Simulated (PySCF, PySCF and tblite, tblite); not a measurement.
# C5H7ClO: a path driven as rotation about a bond, and NMR exchange

How fast is rotation about a bond in C5H7ClO (`CO/C=C\C=C\Cl`), and when do the exchanging lines merge?

Programs: PySCF 2.14.0 with density-fitted response routines of our own, and tblite 0.8.0. All values are computed, except where a source is named. Atoms count from 0 throughout.

## (1) The starting structure

14 atoms, charge 0, multiplicity 1; geometry from: force field or distance geometry start.

Bonds of the start (Å): C0–H7 1.10, C0–H8 1.10, C0–H9 1.10, C0–O1 1.41, C2–C3 1.33, C2–H10 1.09, C3–C4 1.43, C3–H11 1.10, C4–C5 1.33, C4–H12 1.09, C5–Cl6 1.72, C5–H13 1.09, O1–C2 1.39.

## (2) GFN2-xTB relaxation, start minimum

Job settings and geometry (Å):

```
{"job": {"xc": "GFN2-xTB", "basis": "xTB", "kind": "relax"}, "charge": 0, "multiplicity": 1}
C     -2.617400     0.647200     0.020700
O     -1.266500     0.525700    -0.377200
C     -0.682000    -0.635700     0.103700
C      0.631300    -0.816600     0.162900
C      1.616700     0.156600    -0.212500
C      2.928400    -0.057800    -0.139400
Cl     4.095400     1.117400    -0.607000
H     -2.988400     1.617000    -0.341300
H     -2.718300     0.634100     1.113700
H     -3.237900    -0.145000    -0.421300
H     -1.394800    -1.404900     0.394500
H      0.991400    -1.781400     0.548300
H      1.244300     1.111700    -0.587800
H      3.397100    -0.968900     0.221100
```

Started as:

```sh
$ OMP_NUM_THREADS=1 python ens_run.py task.json out
```

One launch serves the whole session.

Log:

```text
step      E/eV     max force
  0    -621.34880    1.335
  1    -621.37588    0.829
  2    -621.38445    0.186
  3    -621.38770    0.160
  4    -621.39071    0.121
  5    -621.39249    0.125
  6    -621.39432    0.116
  7    -621.39560    0.119
  8    -621.39696    0.104
  9    -621.39844    0.125
 10    -621.40008    0.105
 11    -621.40159    0.102
 12    -621.40303    0.115
 13    -621.40463    0.132
 14    -621.40616    0.096
 15    -621.40714    0.070
 16    -621.40765    0.057
 17    -621.40797    0.055
 18    -621.40823    0.055
 19    -621.40853    0.048
 20    -621.40891    0.053
 21    -621.40936    0.066
 22    -621.40988    0.068
 23    -621.41041    0.062
 24    -621.41091    0.063
 25    -621.41132    0.051
 26    -621.41162    0.048
 27    -621.41186    0.041
 28    -621.41206    0.035
 29    -621.41221    0.030
 30    -621.41229    0.021
 31    -621.41235    0.018
 32    -621.41239    0.018
 33    -621.41245    0.019
 34    -621.41252    0.022
 35    -621.41260    0.026
 36    -621.41269    0.028
 37    -621.41280    0.026
 38    -621.41293    0.029
 39    -621.41308    0.034
 40    -621.41324    0.037
 41    -621.41342    0.036
 42    -621.41357    0.033
 43    -621.41369    0.029
 44    -621.41382    0.026
 45    -621.41393    0.029
 46    -621.41405    0.036
 47    -621.41416    0.032
 48    -621.41425    0.024
 49    -621.41434    0.023
 50    -621.41440    0.019
 51    -621.41446    0.021
 52    -621.41452    0.019
 53    -621.41459    0.021
 54    -621.41467    0.019
 55    -621.41472    0.020
 56    -621.41476    0.013
 57    -621.41477    0.009
 58    -621.41479    0.012
 59    -621.41481    0.014
 60    -621.41484    0.014
 61    -621.41487    0.015
 62    -621.41490    0.015
 63    -621.41494    0.015
 64    -621.41497    0.012
 65    -621.41499    0.012
 66    -621.41500    0.008
 67    -621.41501    0.008
 68    -621.41502    0.010
 69    -621.41503    0.012
 70    -621.41505    0.011
 71    -621.41507    0.011
 72    -621.41508    0.012
 73    -621.41511    0.014
 74    -621.41514    0.019
 75    -621.41517    0.013
 76    -621.41519    0.011
 77    -621.41521    0.011
 78    -621.41523    0.012
 79    -621.41527    0.017
 80    -621.41531    0.016
 81    -621.41534    0.016
 82    -621.41538    0.017
 83    -621.41544    0.019
 84    -621.41552    0.025
 85    -621.41558    0.022
 86    -621.41563    0.016
 87    -621.41566    0.014
 88    -621.41569    0.013
 89    -621.41572    0.010
 90    -621.41573    0.007
 91    -621.41573    0.006
 92    -621.41574    0.007
 93    -621.41574    0.007
 94    -621.41575    0.007
 95    -621.41576    0.010
 96    -621.41577    0.012
 97    -621.41580    0.016
 98    -621.41584    0.020
 99    -621.41591    0.019
100    -621.41597    0.016
101    -621.41600    0.014
102    -621.41603    0.011
103    -621.41605    0.009
104    -621.41606    0.006
105    -621.41606    0.005
106    -621.41607    0.005
107    -621.41607    0.003
```

Hardware: 1 thread of Arm Neoverse V2, shared host.

Relaxing gained 0.067 eV and moved the atoms by 0.17 Å on average (rms).

## (3) Relaxed scan, rotation

Job settings and geometry (Å):

```
{"job": {"xc": "GFN2-xTB", "basis": "xTB", "coordinate": [["t", [3, 2, 1, 0], 0.5], ["t", [10, 2, 1, 0], 0.5]], "kind": "drive"}, "charge": 0, "multiplicity": 1}
C     -2.626510     0.650454    -0.027689
O     -1.223776     0.575608    -0.112750
C     -0.670100    -0.604640     0.252208
C      0.650864    -0.826023     0.225391
C      1.612743     0.160197    -0.190480
C      2.924072    -0.069944    -0.212977
Cl     4.065274     1.114423    -0.711333
H     -2.901083     1.651762    -0.354317
H     -2.971921     0.497183     1.000222
H     -3.105231    -0.087612    -0.679991
H     -1.358920    -1.378765     0.573631
H      1.016398    -1.793530     0.530904
H      1.216247     1.118499    -0.491053
H      3.371265    -1.008086     0.076506
```

Log:

```text
point  coordinate     E/eV
  0    -75.100     -621.40704
  1    -60.300     -621.38006
  2    -45.400     -621.33234
  3    -30.500     -621.26905
  4    -15.400     -621.20813
  5     -0.200     -621.16977
  6     15.100     -621.15835
  7     30.200     -621.16473
  8     45.500     -621.22295
  9     60.500     -621.28264
 10     75.300     -621.32152
 11     90.000     -621.33374
```

The highest point is number 6, 5.7 kcal/mol above the first.

## (4) Nudged elastic band, leg 1

The job, as its differences from that of step 3:

```diff
@@ -1,2 +1,2 @@
-{"job": {"xc": "GFN2-xTB", "basis": "xTB", "coordinate": [["t", [3, 2, 1, 0], 0.5], ["t", [10, 2, 1, 0], 0.5]], "kind": "drive"}, "charge": 0, "multiplicity": 1}
+{"job": {"xc": "GFN2-xTB", "basis": "xTB", "kind": "neb"}, "charge": 0, "multiplicity": 1}
 C     -2.626510     0.650454    -0.027689
```

Log:

```text
image   E - E0 / eV
  0       0.0000
  1       0.0339
  2       0.1441
  3       0.2500
  4       0.2202
  5       0.1071
  6       0.0725
```

The highest point is number 3, 5.8 kcal/mol above the first.

## (5) Saddle search, leg 1

Job settings and geometry (Å):

```
{"job": {"xc": "GFN2-xTB", "basis": "xTB", "kind": "saddle"}, "charge": 0, "multiplicity": 1}
C     -2.116710     0.814456     0.102414
O     -1.553710    -0.094193    -0.822162
C     -0.836386    -1.117872    -0.257109
C      0.468207    -1.042673     0.020171
C      1.274086     0.132418    -0.201429
C      2.571338     0.175291     0.096766
Cl     3.543831     1.562488    -0.171413
H     -2.589722     1.592565    -0.493358
H     -1.346638     1.255550     0.742655
H     -2.869367     0.329731     0.736758
H     -1.397737    -2.031102    -0.073813
H      0.963014    -1.908659     0.432456
H      0.784431     0.989140    -0.641317
H      3.105363    -0.657140     0.529382
```

Log:

```text
step      E/eV     max force
  0    -621.16610   0.0422
  1    -621.16390   0.0855
  2    -621.16599   0.0302
  3    -621.16480   0.0347
  4    -621.16299   0.0505
  5    -621.16087   0.1190
  6    -621.16263   0.0251
  7    -621.16166   0.0239
  8    -621.16077   0.0587
  9    -621.16125   0.0082
 10    -621.16087   0.0260
 11    -621.16110   0.0044
lowest wavenumbers (cm-1): -87.1 84.4 125.3 147.8 161.3 255.7
```

Point group C1; 1 imaginary mode, 87i cm⁻¹, carried by O1, C0, H9, H8. Steps downhill from it reached both ends.

## (6) Shieldings, start: PBE0/pcSseg-1

Job settings and geometry (Å):

```
{"job": {"kind": "nmr", "xc": "PBE0", "basis": "pcSseg-1", "pop": false}, "charge": 0, "multiplicity": 1}
C     -2.626510     0.650454    -0.027689
O     -1.223776     0.575608    -0.112750
C     -0.670100    -0.604640     0.252208
C      0.650864    -0.826023     0.225391
C      1.612743     0.160197    -0.190480
C      2.924072    -0.069944    -0.212977
Cl     4.065274     1.114423    -0.711333
H     -2.901083     1.651762    -0.354317
H     -2.971921     0.497183     1.000222
H     -3.105231    -0.087612    -0.679991
H     -1.358920    -1.378765     0.573631
H      1.016398    -1.793530     0.530904
H      1.216247     1.118499    -0.491053
H      3.371265    -1.008086     0.076506
```

Log:

```text
coarse grid: 12480 points
cycle   1  E = -729.4888313950  dE =  9.775e-01  |g| = 5.149e-01  |ddm| = 3.424e+00
cycle   2  E = -729.4426653599  dE =  4.617e-02  |g| = 7.178e-01  |ddm| = 1.075e+00
cycle   3  E = -729.5415435052  dE = -9.888e-02  |g| = 1.022e-01  |ddm| = 6.928e-01
cycle   4  E = -729.5433791328  dE = -1.836e-03  |g| = 4.729e-02  |ddm| = 1.264e-01
cycle   5  E = -729.5438999315  dE = -5.208e-04  |g| = 1.648e-02  |ddm| = 5.543e-02
cycle   6  E = -729.5439678745  dE = -6.794e-05  |g| = 2.609e-03  |ddm| = 1.739e-02
cycle   7  E = -729.5439692322  dE = -1.358e-06  |g| = 8.254e-04  |ddm| = 2.705e-03
final grid: 116600 points
cycle   8  E = -729.5956816204  dE = -3.021e-05  |g| = 1.069e-02  |ddm| = 2.845e-02
cycle   9  E = -729.5956593176  dE =  2.230e-05  |g| = 1.535e-02  |ddm| = 1.779e-02
cycle  10  E = -729.5957029008  dE = -4.358e-05  |g| = 2.283e-03  |ddm| = 1.242e-02
cycle  11  E = -729.5957040387  dE = -1.138e-06  |g| = 4.408e-04  |ddm| = 2.474e-03
cycle  12  E = -729.5957040826  dE = -4.394e-08  |g| = 1.580e-04  |ddm| = 5.267e-04
cycle  13  E = -729.5957040887  dE = -6.128e-09  |g| = 4.348e-05  |ddm| = 1.652e-04
cycle  14  E = -729.5957040891  dE = -3.988e-10  |g| = 1.403e-05  |ddm| = 5.011e-05
converged SCF energy = -729.5957040891

GIAO shielding tensors (ppm)
atom      isotropic    diamagn.    paramagn.     s11        s22        s33       span
  0 C      126.470     242.440    -115.970     93.981    100.811    184.619     90.638
  1 O      235.664     400.156    -164.491    119.865    278.447    308.681    188.815
  2 C       32.710     253.999    -221.288    -50.821     57.210     91.742    142.562
  3 C       77.020     255.748    -178.727    -18.871     99.411    150.520    169.391
  4 C       51.827     252.489    -200.662    -57.967     57.182    156.266    214.233
  5 C       58.072     251.404    -193.331    -31.003     85.695    119.525    150.529
  6 Cl     753.112    1144.656    -391.544    562.745    721.013    975.577    412.831
  7 H       27.671      27.841      -0.171     23.785     25.904     33.323      9.537
  8 H       27.969      27.968       0.000     24.483     25.772     33.650      9.167
  9 H       27.970      27.948       0.021     24.489     25.774     33.647      9.159
 10 H       25.727      32.054      -6.327     23.140     25.404     28.637      5.498
 11 H       26.538      32.625      -6.086     24.577     25.625     29.413      4.836
 12 H       24.619      31.498      -6.879     21.037     21.391     31.428     10.391
 13 H       25.716      29.546      -3.829     21.390     26.380     29.380      7.990
```

Wall time 13 s (1 thread of Arm Neoverse V2, shared host); peak memory 0.74 GiB.

In short: HOMO -5.99 eV, LUMO -0.69 eV; dipole 3.89 D.

## (7) Shieldings, saddle of leg 1: PBE0/pcSseg-1

Job settings and geometry (Å):

```
{"job": {"kind": "nmr", "xc": "PBE0", "basis": "pcSseg-1", "pop": false}, "charge": 0, "multiplicity": 1}
C     -2.034600     0.833105     0.120430
O     -1.624553    -0.150452    -0.810458
C     -0.861367    -1.163823    -0.290887
C      0.443386    -1.071017    -0.016640
C      1.233536     0.116516    -0.232521
C      2.505838     0.211453     0.148255
Cl     3.453999     1.615726    -0.120777
H     -2.548611     1.599326    -0.456868
H     -1.184161     1.276131     0.647420
H     -2.725552     0.409005     0.858323
H     -1.397287    -2.097073    -0.140912
H      0.950712    -1.936088     0.383569
H      0.754932     0.938171    -0.745419
H      3.033728    -0.580980     0.656484
```

Log:

```text
coarse grid: 12480 points
cycle   1  E = -729.4791688180  dE =  9.562e-01  |g| = 5.248e-01  |ddm| = 3.414e+00
cycle   2  E = -729.4304373839  dE =  4.873e-02  |g| = 7.360e-01  |ddm| = 1.262e+00
cycle   3  E = -729.5329706449  dE = -1.025e-01  |g| = 9.634e-02  |ddm| = 8.586e-01
cycle   4  E = -729.5345664496  dE = -1.596e-03  |g| = 4.750e-02  |ddm| = 1.213e-01
cycle   5  E = -729.5350979709  dE = -5.315e-04  |g| = 1.568e-02  |ddm| = 5.281e-02
cycle   6  E = -729.5351590355  dE = -6.106e-05  |g| = 2.580e-03  |ddm| = 1.613e-02
cycle   7  E = -729.5351603665  dE = -1.331e-06  |g| = 7.076e-04  |ddm| = 2.642e-03
final grid: 116600 points
cycle   8  E = -729.5878213186  dE = -3.465e-05  |g| = 1.066e-02  |ddm| = 3.299e-02
cycle   9  E = -729.5878042644  dE =  1.705e-05  |g| = 1.444e-02  |ddm| = 1.816e-02
cycle  10  E = -729.5878427909  dE = -3.853e-05  |g| = 1.849e-03  |ddm| = 1.234e-02
cycle  11  E = -729.5878434848  dE = -6.938e-07  |g| = 4.196e-04  |ddm| = 2.323e-03
cycle  12  E = -729.5878435238  dE = -3.903e-08  |g| = 1.508e-04  |ddm| = 4.868e-04
cycle  13  E = -729.5878435293  dE = -5.523e-09  |g| = 4.369e-05  |ddm| = 1.583e-04
cycle  14  E = -729.5878435297  dE = -4.170e-10  |g| = 1.371e-05  |ddm| = 5.352e-05
converged SCF energy = -729.5878435297

GIAO shielding tensors (ppm)
atom      isotropic    diamagn.    paramagn.     s11        s22        s33       span
  0 C      123.485     245.541    -122.056     88.437    100.986    181.032     92.594
  1 O      265.581     397.316    -131.734    188.644    249.312    358.788    170.144
  2 C       27.750     249.664    -221.913    -67.908     50.216    100.943    168.851
  3 C       62.385     255.998    -193.613    -47.294     86.477    147.972    195.266
  4 C       52.123     253.790    -201.667    -57.459     59.049    154.779    212.238
  5 C       53.346     251.559    -198.213    -38.854     78.438    120.454    159.307
  6 Cl     742.338    1145.121    -402.783    546.382    719.287    961.345    414.963
  7 H       27.626      28.582      -0.956     24.580     25.136     33.163      8.582
  8 H       28.143      31.100      -2.957     23.715     28.607     32.108      8.393
  9 H       28.050      28.643      -0.593     24.308     26.096     33.747      9.439
 10 H       25.080      29.981      -4.901     21.753     26.112     27.375      5.622
 11 H       25.965      32.316      -6.351     24.097     24.669     29.129      5.032
 12 H       24.677      31.929      -7.252     20.678     22.148     31.206     10.528
 13 H       25.470      29.752      -4.282     21.275     26.001     29.134      7.860
```

It took 13 s on 1 thread of Arm Neoverse V2, shared host; peak memory 0.75 GiB.

In short: HOMO -6.55 eV, LUMO -1.05 eV; dipole 2.05 D.

## (8) Shieldings, end: PBE0/pcSseg-1

Job settings and geometry (Å):

```
{"job": {"kind": "nmr", "xc": "PBE0", "basis": "pcSseg-1", "pop": false}, "charge": 0, "multiplicity": 1}
C     -1.952876     0.839597     0.060393
O     -2.022300    -0.564138    -0.040414
C     -0.906268    -1.313638    -0.100427
C      0.406865    -1.037214    -0.087995
C      1.116961     0.213977    -0.002235
C      2.449995     0.256040    -0.006485
Cl     3.325717     1.732519     0.094496
H     -1.455476     1.276989    -0.809602
H     -1.445419     1.147838     0.978589
H     -2.987039     1.182123     0.090796
H     -1.211029    -2.351051    -0.173159
H      1.051637    -1.903435    -0.153191
H      0.575972     1.142780     0.067513
H      3.076968    -0.618934    -0.072721
```

Log:

```text
coarse grid: 12480 points
cycle   1  E = -729.4888407358  dE =  9.804e-01  |g| = 4.901e-01  |ddm| = 3.434e+00
cycle   2  E = -729.4528616307  dE =  3.598e-02  |g| = 6.653e-01  |ddm| = 9.500e-01
cycle   3  E = -729.5349112426  dE = -8.205e-02  |g| = 1.177e-01  |ddm| = 6.186e-01
cycle   4  E = -729.5374576622  dE = -2.546e-03  |g| = 5.032e-02  |ddm| = 1.383e-01
cycle   5  E = -729.5380662483  dE = -6.086e-04  |g| = 1.461e-02  |ddm| = 5.565e-02
cycle   6  E = -729.5381187131  dE = -5.246e-05  |g| = 2.814e-03  |ddm| = 1.601e-02
cycle   7  E = -729.5381203227  dE = -1.610e-06  |g| = 8.813e-04  |ddm| = 2.759e-03
final grid: 116600 points
cycle   8  E = -729.5906597140  dE = -4.262e-05  |g| = 1.120e-02  |ddm| = 4.288e-02
cycle   9  E = -729.5906293259  dE =  3.039e-05  |g| = 1.689e-02  |ddm| = 1.851e-02
cycle  10  E = -729.5906827665  dE = -5.344e-05  |g| = 2.546e-03  |ddm| = 1.351e-02
cycle  11  E = -729.5906842703  dE = -1.504e-06  |g| = 4.743e-04  |ddm| = 2.733e-03
cycle  12  E = -729.5906843194  dE = -4.911e-08  |g| = 1.731e-04  |ddm| = 5.543e-04
cycle  13  E = -729.5906843265  dE = -7.015e-09  |g| = 5.452e-05  |ddm| = 1.855e-04
cycle  14  E = -729.5906843271  dE = -6.366e-10  |g| = 1.723e-05  |ddm| = 5.919e-05
converged SCF energy = -729.5906843271

GIAO shielding tensors (ppm)
atom      isotropic    diamagn.    paramagn.     s11        s22        s33       span
  0 C      127.046     247.935    -120.889    102.457    105.219    173.461     71.004
  1 O      204.391     392.765    -188.374     76.525    231.222    305.426    228.901
  2 C       35.090     247.080    -211.990    -55.502     55.213    105.560    161.062
  3 C       81.865     257.106    -175.241    -10.341    107.545    148.390    158.731
  4 C       50.974     254.131    -203.157    -56.508     61.748    147.683    204.191
  5 C       57.112     250.962    -193.851    -34.206     86.910    118.631    152.837
  6 Cl     754.578    1145.361    -390.784    570.056    713.050    980.626    410.570
  7 H       27.640      30.962      -3.321     24.323     26.768     31.829      7.506
  8 H       27.640      30.988      -3.348     24.325     26.766     31.830      7.505
  9 H       27.527      28.034      -0.506     23.493     26.362     32.728      9.235
 10 H       25.611      29.028      -3.417     21.384     27.100     28.347      6.963
 11 H       26.606      32.584      -5.977     23.828     26.022     29.969      6.141
 12 H       24.597      32.845      -8.248     20.343     21.370     32.077     11.734
 13 H       25.702      30.083      -4.381     21.679     26.251     29.176      7.497
```

Wall time 13 s (1 thread of Arm Neoverse V2, shared host); peak memory 0.75 GiB.

In short: HOMO -6.11 eV, LUMO -0.69 eV; dipole 1.40 D.

## (9) Barriers, rates and exchange

Job settings and geometry (Å):

```
{"job": {"smiles": "CO/C=C\\C=C\\Cl", "charge": 0, "mult": 1, "motion": "rotation", "what": "enol ether", "atoms": [2, 1], "drives": [{"terms": [["t", [3, 2, 1, 0], 0.5], ["t", [10, 2, 1, 0], 0.5]], "by": 180, "n": 12}], "study": "path", "level": {"kind": "nmr", "xc": "PBE0", "basis": "pcSseg-1"}, "fields": [90, 270, 360], "first": 3, "seed": 4, "kind": "path"}, "charge": 0, "multiplicity": 1}
C     -2.626510     0.650454    -0.027689
O     -1.223776     0.575608    -0.112750
C     -0.670100    -0.604640     0.252208
C      0.650864    -0.826023     0.225391
C      1.612743     0.160197    -0.190480
C      2.924072    -0.069944    -0.212977
Cl     4.065274     1.114423    -0.711333
H     -2.901083     1.651762    -0.354317
H     -2.971921     0.497183     1.000222
H     -3.105231    -0.087612    -0.679991
H     -1.358920    -1.378765     0.573631
H      1.016398    -1.793530     0.530904
H      1.216247     1.118499    -0.491053
H      3.371265    -1.008086     0.076506
```

Log:

```text
stationary points (kcal/mol above the start)
  n  kind          group   xTB      DFT    lowest mode
  0  minimum      Cs       0.00     0.00      56.4
  1  saddle       C1       5.88     4.50     -87.1
  2  minimum      Cs       1.67     2.65      81.2

GFN2-xTB energies: T/K, barrier G, reaction G (kcal/mol), k forward, k back (1/s)
 150.00     5.68     2.27   3.34e+04   6.73e+07
 200.00     5.77     2.33   4.17e+06   1.47e+09
 250.00     5.87     2.39   7.74e+07   9.59e+09
 298.15     5.98     2.46   5.18e+08   3.28e+10
 350.00     6.10     2.52   2.26e+09   8.53e+10
 400.00     6.23     2.59   6.58e+09   1.71e+11
 500.00     6.51     2.71   2.99e+10   4.59e+11

PBE0/pcSseg-1 + D3(BJ) energies: T/K, barrier G, reaction G (kcal/mol), k forward, k back (1/s)
 150.00     4.30     3.25    3.4e+06   1.84e+11
 200.00     4.39     3.31   1.34e+08   5.54e+11
 250.00     4.49     3.38   1.24e+09   1.11e+12
 298.15     4.60     3.44    5.3e+09   1.76e+12
 350.00     4.72     3.51   1.64e+10   2.53e+12
 400.00     4.85     3.57   3.73e+10   3.32e+12
 500.00     5.13     3.69    1.2e+11   4.93e+12
```

Barriers by level (kcal/mol; entropies in cal/(mol K)). Zero-point and thermal terms come from xTB in every row. ΔG‡ leaves symmetry out; the rate counts equivalent paths (a factor of 2); effective ΔG‡, where given, is the barrier that would give that rate by Eyring's equation alone:

| level | ΔE‡ | with zero-point | ΔH‡ | ΔS‡ | ΔG‡ (298 K) | ΔE of reaction | k at 298 K (1/s) | effective ΔG‡ |
| --- | --- | --- | --- | --- | --- | --- | --- | --- |
| GFN2-xTB | 5.88 | 5.52 | 5.03 | -3.2 | 5.98 | 1.67 | 5.2e+08 | 5.56 |
| PBE0/pcSseg-1 + D3(BJ) | 4.50 | 4.14 | 3.66 | -3.2 | 4.60 | 2.65 | 5.3e+09 | 4.19 |

Sites that the driver pairs across this motion, and where their lines would merge (no couplings; faster rotations or exchange between molecules can average them sooner):

| nucleus | sites: shielding (ppm) | proton frequency (MHz) | spread (Hz) | coalescence (K) | lines at 298 K |
| --- | --- | --- | --- | --- | --- |
| 17O | O1: 235.7; O1 (end): 204.4 | 360 | 1527 | not given | – |
| 13C | C3: 77.0; C3 (end): 81.9 | 360 | 439 | not given | – |
| 13C | C2: 32.7; C2 (end): 35.1 | 360 | 216 | not given | – |
| 1H | H7, H8, H9: 27.87; H7, H8, H9 (end): 27.60 | 360 | 96 | not given | – |
| 13C | C5: 58.1; C5 (end): 57.1 | 360 | 87 | not given | – |
| 13C | C4: 51.8; C4 (end): 51.0 | 360 | 77 | not given | – |
| 13C | C0: 126.5; C0 (end): 127.0 | 360 | 52 | not given | – |
| 1H | H10: 25.73; H10 (end): 25.61 | 360 | 42 | not given | – |

A dash: the driver gave no coalescence for this row (it judged the minor form too scarce).

Rows that set an atom against itself at the end compare its shielding in the two forms.

Lines of quadrupolar nuclei are broad, so their coalescence could hardly be seen.

(Part 1 of 2 ends here.)
